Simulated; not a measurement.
# BIr: a trial structure relaxed, part 2 of 2

Aim: relax BIr from this start, CuPt (L1_1) type (R-3m, No. 166), and see where it ends.

DFT PBE, scalar-relativistic, plane waves, PAW.

**4. Full relaxation**

Input file input.yaml:

```yaml
crystal:
  lattice:
    - [1.4175465886, 0.8184209045, 3.1027218383]
    - [-1.4175465886, 0.8184209045, 3.1027218383]
    - [0.0, -1.6368418091, 3.1027218383]
  atoms:
    - { symbol: B, position: [0.0, 0.0, 0.0] }
    - { symbol: Ir, position: [0.5, 0.5, 0.5] }
basis:
  ecutwfc: 420
kpoints:
  mp_grid: { grid: [24, 24, 24] }
hamiltonian:
  xc: pbe
scf:
  occupations: { method: gaussian, width: 0.1 }
output:
  forces: true
  stress: true
  eigenvalues: true
relax:
  adjacent_minimum: "off"
  f_tol: 0.01
  max_steps: 80
  cell: { stress_tol: 0.05 }
```

Run with:

```console
> dft run input.yaml --threads 1 --pin off --max-ram 2560MiB --backend cpu --events-out ev --progress --plain --runs-dir out
```

The program printed:

```text
Warning: RAYON_NUM_THREADS=1 ignored (pool sized by the plan → 1); use --threads N
Engine: dft, x86_64-unknown-linux-gnu
Pseudopotentials: kind: paw
Pseudopotential: B, paw, valence charge 3, recommended cutoff 420 eV (normal), B.paw
Pseudopotential: Ir, paw, valence charge 17, recommended cutoff 420 eV (normal), Ir.paw
Functional definition: PBE
  parameter kappa = 0.804
  parameter beta = 0.06672455060314922
  exchange = pbe_x(kappa = kappa, mu = beta*pi^2/3)
  correlation = pbe_c(beta = beta)
Crystal: 2 atoms, lattice volume = 21.598 Å³
Basis set: ecut = 420 eV, 419 PW (Γ), exchange–correlation on 48×48×48 points (8 copies of the dense FFT grid, shifted against one another)
Bands: 14, of which v1, the nominal top of the filled ones, is band 10 counted from 1 (9 counted from 0)
Symmetry: 12 space group operations
Space group: R-3m (ITA 166), of the structure as read, at distance tolerance 2.8e-5 Å
k-points: 1313 of 13824
Non-local potential: B, projectors of the file, l = 0: 2, l = 1: 2, l = 2: 1
Non-local potential: Ir, projectors of the file, l = 0: 3, l = 1: 2, l = 2: 2, l = 3: 1
PAW form: soft (Blöchl's): semilocal exchange-correlation on the pseudo side does not see the compensation charge
PAW one-centre angular grid: B, 110 points (default); XC on 64 Gauss nodes
PAW one-centre angular grid: Ir, 590 points (default); XC on 64 Gauss nodes
Initial density: superposition of atomic densities (neutral atoms: chi_scale 0, normalization atom), corrected by the library's trained network
Initial wavefunctions: pseudopotential atomic-orbital guess
Functional: x = pbe(κ = 0.804, μ = 0.2195149727645171), c = pbe(β = 0.06672455060314922)
SCF iter   1: F=—  HF=-12090.860341 eV  |F-HF|=—  |Δ(HF+E_count)|=         —  Δρ=7.67e-3  dr2=3.78e-3  ethr=1.77e-3  ⟨swp⟩=4.5  Hψ=85933  notcnv=0
preconditioner: auto → none  [metal: Δε(μ)=0.004 eV  Ē_g=10.157 eV  σ=0.100 eV  W_gap=0.02  n_scr=8 (ndim 8)  ℏωp=27.7 eV  f_vac=0.000  D(μ)=1.10/eV (n_scr^D=14)  sad-step TF]
SCF iter   2: F=—  HF=-12090.860377 eV  |F-HF|=—  |Δ(HF+E_count)|=   3.55e-5  Δρ=3.77e-3  dr2=9.21e-4  ethr=1.89e-5  ⟨swp⟩=2.1  Hψ=35472  notcnv=0
SCF iter   3: F=—  HF=-12090.860473 eV  |F-HF|=—  |Δ(HF+E_count)|=   9.63e-5  Δρ=3.58e-4  dr2=1.17e-5  ethr=4.60e-6  ⟨swp⟩=2.0  Hψ=31548  notcnv=0
SCF iter   4: F=—  HF=-12090.860478 eV  |F-HF|=—  |Δ(HF+E_count)|=   5.01e-6  Δρ=6.66e-5  dr2=4.13e-7  ethr=5.83e-8  ⟨swp⟩=2.4  Hψ=28303  notcnv=0
iter 5 did not close the SCF: its close was put off for the readings that it lacked (scf_convergence_deferred on its scf_iter line)
SCF iter   5: F=-12090.860478 eV  HF=-12090.860478 eV  |F-HF|=2.60e-9  |Δ(HF+E_count)|=   1.24e-7  Δρ=7.23e-6  dr2=5.10e-9  ethr=2.07e-9  ⟨swp⟩=2.6  Hψ=31714  notcnv=0
SCF iter   6: F=-12090.860478 eV  HF=-12090.860478 eV  |F-HF|=2.91e-11  |Δ(HF+E_count)|=  8.22e-10  Δρ=1.26e-6  dr2=1.34e-10  ethr=2.55e-11  ⟨swp⟩=1.6  Hψ=56755  notcnv=0
SCF 1 converged in 6 iterations: F = -12090.860478 eV  dr2 = 1.34e-10
relax step   1: F+E_penalty+E_count = -12090.86047804 eV  Δ(F+E_penalty+E_count) = +0.000e0 eV  max|allowed force component| = 3.497e-29 eV/Å  Δτ_max = 0.0000 Å  P = -0.083 GPa  Ω = 21.598 Å³  (6 SCF iters, dr2 threshold 1.00e-7 eV, accepted)
Crystal: 2 atoms, lattice volume = 21.518 Å³
Initial density: handed on by an earlier stage of this run
Initial wavefunctions: those handed on with the density
iter 1 solved again at ethr=1.02e-6 eV; its pass at ethr=3.10e-3 eV (dr2=2.03e-4 eV) is discarded
SCF iter   1: F=—  HF=-12090.862349 eV  |F-HF|=—  |Δ(HF+E_count)|=         —  Δρ=1.31e-3  dr2=1.44e-4  ethr=1.02e-6  ⟨swp⟩=2.1  Hψ=122921  notcnv=0
preconditioner: auto → none  [metal: Δε(μ)=0.003 eV  Ē_g=10.179 eV  σ=0.100 eV  W_gap=0.02  n_scr=8 (ndim 8)  ℏωp=27.7 eV  f_vac=0.000  D(μ)=1.00/eV (n_scr^D=8)]
SCF iter   2: F=—  HF=-12090.862317 eV  |F-HF|=—  |Δ(HF+E_count)|=   3.21e-5  Δρ=5.22e-4  dr2=1.85e-5  ethr=7.22e-7  ⟨swp⟩=2.0  Hψ=28612  notcnv=0
SCF iter   3: F=—  HF=-12090.862316 eV  |F-HF|=—  |Δ(HF+E_count)|=   1.37e-6  Δρ=8.87e-5  dr2=4.17e-7  ethr=9.24e-8  ⟨swp⟩=2.0  Hψ=25953  notcnv=0
iter 4 did not close the SCF: its close was put off for the readings that it lacked (scf_convergence_deferred on its scf_iter line)
SCF iter   4: F=-12090.862316 eV  HF=-12090.862316 eV  |F-HF|=3.15e-9  |Δ(HF+E_count)|=   1.49e-7  Δρ=1.25e-5  dr2=7.75e-9  ethr=2.08e-9  ⟨swp⟩=1.6  Hψ=25427  notcnv=0
iter 5 did not close the SCF: its close was put off for the readings that it lacked (scf_convergence_deferred on its scf_iter line)
SCF iter   5: F=-12090.862316 eV  HF=-12090.862316 eV  |F-HF|=2.00e-10  |Δ(HF+E_count)|=   4.27e-9  Δρ=1.62e-6  dr2=3.61e-10  ethr=3.88e-11  ⟨swp⟩=2.4  Hψ=32577  notcnv=0
SCF iter   6: F=-12090.862316 eV  HF=-12090.862316 eV  |F-HF|=9.09e-12  |Δ(HF+E_count)|=  9.09e-11  Δρ=3.38e-7  dr2=5.95e-12  ethr=1.80e-12  ⟨swp⟩=1.0  Hψ=53112  notcnv=0
SCF 2 converged in 6 iterations: F = -12090.862316 eV  dr2 = 5.95e-12
relax step   2: F+E_penalty+E_count = -12090.86231597 eV  Δ(F+E_penalty+E_count) = -1.838e-3 eV  max|allowed force component| = 8.415e-30 eV/Å  Δτ_max = 0.0000 Å  P = +0.718 GPa  Ω = 21.518 Å³  energy of the carried Pulay correction = +8.420e-5 eV  (6 SCF iters, dr2 threshold 2.00e-7 eV, accepted)
Crystal: 2 atoms, lattice volume = 21.637 Å³
iter 1 solved again at ethr=2.03e-6 eV; its pass at ethr=3.10e-3 eV (dr2=4.07e-4 eV) is discarded
SCF iter   1: F=—  HF=-12090.862177 eV  |F-HF|=—  |Δ(HF+E_count)|=         —  Δρ=1.15e-3  dr2=4.44e-4  ethr=2.03e-6  ⟨swp⟩=2.4  Hψ=106145  notcnv=0
preconditioner: auto → none  [metal: Δε(μ)=0.005 eV  Ē_g=10.122 eV  σ=0.100 eV  W_gap=0.03  n_scr=8 (ndim 8)  ℏωp=27.7 eV  f_vac=0.000  D(μ)=1.00/eV (n_scr^D=8)]
SCF iter   2: F=—  HF=-12090.862097 eV  |F-HF|=—  |Δ(HF+E_count)|=   7.91e-5  Δρ=4.91e-4  dr2=7.41e-5  ethr=2.03e-6  ⟨swp⟩=1.0  Hψ=18388  notcnv=0
SCF iter   3: F=—  HF=-12090.862075 eV  |F-HF|=—  |Δ(HF+E_count)|=   2.26e-5  Δρ=7.76e-5  dr2=2.08e-6  ethr=3.71e-7  ⟨swp⟩=1.0  Hψ=18395  notcnv=0
iter 4 did not close the SCF: its close was put off for the readings that it lacked (scf_convergence_deferred on its scf_iter line)
SCF iter   4: F=-12090.862074 eV  HF=-12090.862074 eV  |F-HF|=5.49e-8  |Δ(HF+E_count)|=   6.65e-7  Δρ=2.04e-5  dr2=9.24e-8  ethr=1.04e-8  ⟨swp⟩=2.4  Hψ=25778  notcnv=0
iter 5 did not close the SCF: its close was put off for the readings that it lacked (scf_convergence_deferred on its scf_iter line)
SCF iter   5: F=-12090.862074 eV  HF=-12090.862074 eV  |F-HF|=5.72e-9  |Δ(HF+E_count)|=   8.02e-9  Δρ=5.96e-6  dr2=8.11e-9  ethr=4.62e-10  ⟨swp⟩=2.1  Hψ=25891  notcnv=0
SCF iter   6: F=-12090.862074 eV  HF=-12090.862074 eV  |F-HF|=1.75e-10  |Δ(HF+E_count)|=   1.13e-9  Δρ=1.10e-6  dr2=2.56e-10  ethr=4.05e-11  ⟨swp⟩=1.8  Hψ=48221  notcnv=0
SCF 3 converged in 6 iterations: F = -12090.862074 eV  dr2 = 2.56e-10
relax step   3: F+E_penalty+E_count = -12090.86207420 eV  Δ(F+E_penalty+E_count) = +2.418e-4 eV  max|allowed force component| = 6.758e-29 eV/Å  Δτ_max = 0.0000 Å  P = -1.031 GPa  Ω = 21.637 Å³  energy of the carried Pulay correction = -2.938e-5 eV  (6 SCF iters, dr2 threshold 2.00e-7 eV, rejected (line search))
Crystal: 2 atoms, lattice volume = 21.566 Å³
iter 1 solved again at ethr=7.19e-7 eV; its pass at ethr=3.10e-3 eV (dr2=1.44e-4 eV) is discarded
SCF iter   1: F=—  HF=-12090.862436 eV  |F-HF|=—  |Δ(HF+E_count)|=         —  Δρ=6.66e-4  dr2=1.50e-4  ethr=7.19e-7  ⟨swp⟩=2.2  Hψ=103268  notcnv=0
preconditioner: auto → none  [metal: Δε(μ)=0.004 eV  Ē_g=10.151 eV  σ=0.100 eV  W_gap=0.02  n_scr=8 (ndim 8)  ℏωp=27.7 eV  f_vac=0.000  D(μ)=0.99/eV (n_scr^D=8)]
SCF iter   2: F=—  HF=-12090.862411 eV  |F-HF|=—  |Δ(HF+E_count)|=   2.56e-5  Δρ=2.84e-4  dr2=2.48e-5  ethr=7.19e-7  ⟨swp⟩=1.0  Hψ=18388  notcnv=0
SCF iter   3: F=—  HF=-12090.862403 eV  |F-HF|=—  |Δ(HF+E_count)|=   7.70e-6  Δρ=4.54e-5  dr2=7.08e-7  ethr=1.24e-7  ⟨swp⟩=1.0  Hψ=18393  notcnv=0
SCF iter   4: F=—  HF=-12090.862403 eV  |F-HF|=—  |Δ(HF+E_count)|=   2.14e-7  Δρ=1.18e-5  dr2=3.06e-8  ethr=3.54e-9  ⟨swp⟩=2.4  Hψ=25438  notcnv=0
SCF iter   5: F=—  HF=-12090.862403 eV  |F-HF|=—  |Δ(HF+E_count)|=   2.63e-9  Δρ=3.43e-6  dr2=2.71e-9  ethr=1.53e-10  ⟨swp⟩=2.1  Hψ=25841  notcnv=0
SCF iter   6: F=—  HF=-12090.862403 eV  |F-HF|=—  |Δ(HF+E_count)|=  3.75e-10  Δρ=6.33e-7  dr2=8.48e-11  ethr=1.35e-11  ⟨swp⟩=1.3  Hψ=19973  notcnv=0
SCF iter   7: F=-12090.862403 eV  HF=-12090.862403 eV  |F-HF|=0.00e0  |Δ(HF+E_count)|=  2.18e-11  Δρ=1.04e-7  dr2=2.24e-12  ethr=1.00e-12  ⟨swp⟩=5.1  Hψ=71533  notcnv=0
SCF 4 converged in 7 iterations: F = -12090.862403 eV  dr2 = 2.24e-12
relax step   4: F+E_penalty+E_count = -12090.86240290 eV  Δ(F+E_penalty+E_count) = -8.693e-5 eV  max|allowed force component| = 6.942e-29 eV/Å  Δτ_max = 0.0000 Å  P = -0.003 GPa  Ω = 21.566 Å³  energy of the carried Pulay correction = +3.817e-5 eV  (7 SCF iters, accepted)
Initial wavefunctions: pseudopotential atomic-orbital guess (no wavefunctions were taken with the density)
iter 1 solved again at ethr=7.68e-9 eV; its pass at ethr=3.10e-3 eV (dr2=1.54e-6 eV) is discarded
SCF iter   1: F=—  HF=-12090.862367 eV  |F-HF|=—  |Δ(HF+E_count)|=         —  Δρ=9.52e-5  dr2=7.24e-8  ethr=7.68e-9  ⟨swp⟩=3.3  Hψ=143299  notcnv=0
preconditioner: auto → none  [metal: Δε(μ)=0.001 eV  Ē_g=10.153 eV  σ=0.100 eV  W_gap=0.01  n_scr=8 (ndim 8)  ℏωp=27.7 eV  f_vac=0.000  D(μ)=0.99/eV (n_scr^D=8)]
SCF iter   2: F=—  HF=-12090.862370 eV  |F-HF|=—  |Δ(HF+E_count)|=   2.46e-6  Δρ=4.71e-5  dr2=1.58e-8  ethr=3.62e-10  ⟨swp⟩=1.4  Hψ=20424  notcnv=0
SCF iter   3: F=—  HF=-12090.862371 eV  |F-HF|=—  |Δ(HF+E_count)|=   9.26e-7  Δρ=3.31e-6  dr2=1.77e-10  ethr=7.91e-11  ⟨swp⟩=2.1  Hψ=26042  notcnv=0
iter 4 did not close the SCF: its close was put off for the readings that it lacked (scf_convergence_deferred on its scf_iter line)
SCF iter   4: F=-12090.862371 eV  HF=-12090.862371 eV  |F-HF|=0.00e0  |Δ(HF+E_count)|=   4.34e-9  Δρ=2.40e-7  dr2=3.08e-12  ethr=1.00e-12  ⟨swp⟩=2.5  Hψ=29311  notcnv=0
iter 5 did not close the SCF: its close was put off for the readings that it lacked (scf_convergence_deferred on its scf_iter line)
SCF iter   5: F=-12090.862371 eV  HF=-12090.862371 eV  |F-HF|=5.46e-12  |Δ(HF+E_count)|=  7.28e-12  Δρ=2.96e-8  dr2=4.03e-14  ethr=1.00e-12  ⟨swp⟩=1.0  Hψ=18382  notcnv=0
iter 6 did not close the SCF: its close was put off for the readings that it lacked (scf_convergence_deferred on its scf_iter line)
SCF iter   6: F=-12090.862371 eV  HF=-12090.862371 eV  |F-HF|=1.82e-12  |Δ(HF+E_count)|=  1.82e-12  Δρ=3.26e-9  dr2=1.45e-15  ethr=1.00e-12  ⟨swp⟩=1.0  Hψ=18382  notcnv=0
iter 7 did not close the SCF: its close was put off for the readings that it lacked (scf_convergence_deferred on its scf_iter line)
SCF iter   7: F=-12090.862371 eV  HF=-12090.862371 eV  |F-HF|=1.09e-11  |Δ(HF+E_count)|=  9.09e-12  Δρ=4.49e-10  dr2=3.08e-17  ethr=1.00e-12  ⟨swp⟩=1.0  Hψ=18382  notcnv=0
SCF iter   8: F=-12090.862371 eV  HF=-12090.862371 eV  |F-HF|=1.82e-12  |Δ(HF+E_count)|=  1.09e-11  Δρ=1.21e-10  dr2=1.68e-18  ethr=1.00e-12  ⟨swp⟩=1.5  Hψ=43084  notcnv=0
SCF 5 converged in 8 iterations: F = -12090.862371 eV  dr2 = 1.68e-18
relax step   5: F+E_penalty+E_count = -12090.86237080 eV  Δ(F+E_penalty+E_count) = +3.210e-5 eV  max|allowed force component| = 2.041e-28 eV/Å  Δτ_max = 0.0000 Å  P = -0.004 GPa  Ω = 21.566 Å³  stress off target by 5.55e-3 GPa  SCF on the basis re-selected at this cell (its energy is not comparable with the rows above)  (8 SCF iters)
basis re-selected at this cell: Δ(F+E_penalty+E_count) = +3.210e-5 eV, ΔP = -0.000 GPa vs the last step (what re-selecting the basis moved, of the pressure what is left beyond the Pulay correction that the steps carried, after the strain that the cell walked since its last selection, with what the two solves' SCF thresholds leave and, on support functions, any second-order correction that the steps lacked; it is no measure of the basis error at this ecutwfc). This SCF's stress stands 5.55e-3 GPa from its target on what of the cell is left free (relax.cell.stress_tol is 5.00e-2 GPa) and its largest allowed force component is 2.04e-28 eV/Å (relax.f_tol is 1.00e-2 eV/Å): within both
SCF converged after 8 iterations
Free energy (F): -12090.862371 eV
Harris-Foulkes:  -12090.862371 eV  (|F-HF|=1.82e-12)
Internal energy: -12090.857401 eV  (E = F + TS)
E sigma→0 (E₀):  -12090.859886 eV
Entropy (-TS):   -0.004970 eV (-2.485 meV/atom)
Fermi energy:    20.442508 eV
--- Per-component energies (eV) ---
  E_band       = -132.869804
  E_kinetic    = 670.641830
  E_local      = -1399.609610  (includes V_loc(G=0)·N_el)
  E_nonlocal   = 84.503424
  E_hartree    = 542.235748
  E_xc         = -299.877392
  E_vxc        = -338.008084  (∫ρ·V_xc dr)
  E_paw        = -9302.177719  (= ΣΔE_a)
  E_vpaw       = -234.868930  (= ΣTr[D̂ρ^β])
  E_aug_tail   = 0.000069  (compensation charges beyond the density's cutoff)
  E_ewald      = -2386.573751
  E_smearing   = -0.004970  (= −TS)
  E_closure    = -0.000000  (closes the sum)
  Σ components = -12090.862371   (vs F -12090.862371, Δ=0.00e0)
--- Forces (eV/Å), atoms counted from 1 ---
  atom   1  B     -0.00000000     0.00000000    -0.00000000
  atom   2  Ir    -0.00000000     0.00000000     0.00000000
  max |Σ_I F_I| component: 4.00e-28 eV/Å
--- Stress (GPa, compression-positive) ---
       -0.005548       0.000000       0.000000
        0.000000      -0.005548      -0.000000
        0.000000      -0.000000      -0.000221
  P = ⅓ Tr σ = -0.0038 GPa (-0.038 kbar)
--- Band table (eV; the first three rows and the last of 1313) ---
  k-point 0: bands = ["-72.2503", "-29.1259", "-28.9949", "-28.9949", "7.2743", "14.6288", "16.8076", "16.8076", "18.6391", "18.6391", "19.7704", "24.6212", "24.6212", "31.6365"]
  k-point 1: bands = ["-72.2499", "-29.1251", "-29.0024", "-28.9967", "7.3280", "14.6638", "16.7263", "16.8566", "18.3042", "18.5727", "20.1566", "24.5677", "24.7067", "31.6560"]
  k-point 2: bands = ["-72.2485", "-29.1230", "-29.0243", "-29.0018", "7.4873", "14.7597", "16.4973", "17.0021", "17.7640", "18.3888", "20.8341", "24.4368", "24.9477", "31.7013"]
  k-point 1312: bands = ["-72.2492", "-29.1811", "-28.9973", "-28.9973", "10.7590", "11.2956", "16.0348", "16.0348", "18.4134", "18.9003", "18.9003", "28.2953", "28.2953", "30.9731"]
--- Relaxed structure (4 steps of the walk, 3 accepted, 1 SCFs on fresh bases) ---
  F+E_penalty+E_count = -12090.86237080 eV   max|allowed force component| = 2.041e-28 eV/Å   (the final SCF, on the basis selected at the relaxed cell)
  cell:  # Å, volume = 21.5663 Å³
    - [1.4094417775647496, 0.8137415896672783, 3.133943021179855]
    - [-1.4094417775647496, 0.8137415896672783, 3.133943021179855]
    - [5.358535842120579e-34, -1.62748317938506, 3.1339430211667416]
  atoms:
    - { symbol: B, position: [-1.639020308790809e-35, -1.634597665292005e-35, 3.269576810543481e-35] }
    - { symbol: Ir, position: [0.4999999999999999, 0.4999999999999999, 0.49999999999999994] }
```

It took 100 s on 1 thread of Intel Xeon Platinum 8488C (Sapphire Rapids), shared host; peak memory 0.73 GiB.

The steps of the relaxation:

| step | energy from step 1 (eV/cell) | largest force component (eV/Å) | pressure (GPa) | volume (Å³) |
| --- | --- | --- | --- | --- |
| 1 | 0.0000 | 0.0000 | -0.08 | 21.60 |
| 2 | -0.0018 | 0.0000 | 0.72 | 21.52 |
| 3 | -0.0016 | 0.0000 | -1.03 | 21.64 |
| 4 | -0.0019 | 0.0000 | 0.00 | 21.57 |
| 5 | -0.0019 | 0.0000 | 0.00 | 21.57 |

Step 1 is the start. Step 5 repeats the geometry before it on a plane-wave basis chosen anew for that cell, so its energy need not be comparable with the rows above. Step 3 was tried and not accepted.

Lengths and angles in the start's conventional setting:

|  | before | after | change |
| --- | --- | --- | --- |
| a (Å) | 2.835 | 2.819 | -0.6 % |
| b (Å) | 2.835 | 2.819 | -0.6 % |
| c (Å) | 9.308 | 9.402 | +1.0 % |
| volume (Å³/atom) | 10.80 | 10.78 | -0.1 % |
| shortest distance (Å) | 2.255 | 2.259 | +0.2 % |
| space group (0.01 Å) | R-3m | R-3m | same |

Forces and stress were held to the start's 12 operations: a distortion of lower symmetry was not tested.

**5. Variant: pseudopotentials.kind paw, pseudopotentials.source jth, n_extra_bands 8, ecutwfc left out**

Changes to input.yaml since step 4:

```diff
@@ -8,4 +8,2 @@
     - { symbol: Ir, position: [0.5, 0.5, 0.5] }
-basis:
-  ecutwfc: 420
 kpoints:
@@ -14,8 +12,10 @@
   xc: pbe
+  pseudopotentials: { kind: paw, source: jth }
 scf:
   occupations: { method: gaussian, width: 0.1 }
+  n_extra_bands: 8
 output:
   forces: true
+  eigenvalues: true
   stress: true
-  eigenvalues: true
 relax:
```

Run with:

```console
> dft run input.yaml --threads 1 --pin off --max-ram 2560MiB --backend cpu --events-out ev --progress --plain --runs-dir out
```

The program printed (excerpt; [...] marks lines left out):

```text
Warning: <dir> the checks of this B dataset prove no rule for summing its radial tables, as where they were carried onto another mesh than they were made on, and Gregory's rule is taken, under which a leading mesh point left out moves its sums only by what lay on the interval it spanned. [...]
Warning: <dir> the checks of this Ir dataset prove no rule for summing its radial tables, as where they were carried onto another mesh than they were made on, and Gregory's rule is taken, under which a leading mesh point left out moves its sums only by what lay on the interval it spanned. [...]
Warning: RAYON_NUM_THREADS=1 ignored (pool sized by the plan → 1); use --threads N
scf.n_extra_bands = 8 over 9 filled bands (N_el = 18.0): the run solves 17 bands
[...]
Pseudopotentials: kind: paw
Pseudopotential: B, paw, valence charge 3, recommended cutoff 630 eV (normal), B.paw
Pseudopotential: Ir, paw, valence charge 15, recommended cutoff 720 eV (normal), Ir.paw
Functional definition: PBE
[...]
Crystal: 2 atoms, lattice volume = 21.598 Å³
Basis set: ecut = 720 eV, 949 PW (Γ), exchange–correlation on 64×64×64 points (8 copies of the dense FFT grid, shifted against one another)
[...]
E sigma→0 (E₀):  -11314.874330 eV
Entropy (-TS):   -0.004947 eV (-2.474 meV/atom)
Fermi energy:    20.053190 eV
[...]
--- Forces (eV/Å), atoms counted from 1 ---
  atom   1  B      0.00000000     0.00000000     0.00000000
  atom   2  Ir     0.00000000     0.00000000    -0.00000000
[...]
--- Stress (GPa, compression-positive) ---
       -0.004323       0.000000       0.000000
        0.000000      -0.004323       0.000000
        0.000000       0.000000      -0.006335
  P = ⅓ Tr σ = -0.0050 GPa (-0.050 kbar)
--- Band table (eV; the first three rows and the last of 1313) ---
  k-point 0: bands = ["-29.5548", "-29.4327", "-29.4327", "6.8724", "14.2338", "16.4192", "16.4192", "18.2608", "18.2608", "19.3647", "24.2410", "24.2410", "25.8865", "31.2341", "32.2942", "37.8025", "40.7937"]
[...]
--- Relaxed structure (4 steps of the walk, 3 accepted, 1 SCFs on fresh bases) ---
  F+E_penalty+E_count = -11314.87680330 eV   max|allowed force component| = 4.234e-29 eV/Å   (the final SCF, on the basis selected at the relaxed cell)
  cell:  # Å, volume = 21.5606 Å³
    - [1.4089006307522978, 0.8134291584094294, 3.135523436322649]
    - [-1.4089006307522978, 0.8134291584094294, 3.135523436322649]
    - [1.270518574366926e-33, -1.626858316869388, 3.135523436309541]
  atoms:
    - { symbol: B, position: [-1.6132483963632506e-35, -1.6132483963632506e-35, 3.2901451187038815e-35] }
    - { symbol: Ir, position: [0.5, 0.5, 0.4999999999999999] }
```

Run time: 3.3 min. Hardware: 1 thread of Intel Xeon Platinum 8488C (Sapphire Rapids), shared host; peak memory 1.2 GiB.

| run | ending | energy change | pressure (GPa) | gap (eV) | force (eV/Å) | cycles | time |
| --- | --- | --- | --- | --- | --- | --- | --- |
| step 4 | converged | - | 0.0 | 0.00 | 0.00 | - | 100 s |
| variant | converged | not comparable | 0.0 | 0.00 | 0.00 | - | 3.3 min |

A change of potentials puts the total energy on another scale. Cost: 3.3 min against 100 s.

**6. Results**

What follows sums up all 2 parts. Changes of volume or cell count from the first structure of part 1.

Formation energies count from the elements, computed with the same settings in runs not shown here.

| quantity | value |
| --- | --- |
| cell (conventional) | a = 2.819 Å, b = 2.819 Å, c = 9.402 Å, α = 90.00°, β = 90.00°, γ = 120.00° |
| space group | R-3m (No. 166) |
| volume | 10.78 Å³/atom |
| gap on the mesh | none (metal) |
| formation energy from the elements | +0.183 eV/atom |

**Reading.** The space group stayed R-3m, and from the first guess the volume went from 10.68 to 10.78 Å³/atom. The formation energy of +0.18 eV/atom is positive, so the elements lie lower than this structure; another structure of the compound can lie lower. Spin-orbit coupling is left out for Ir.
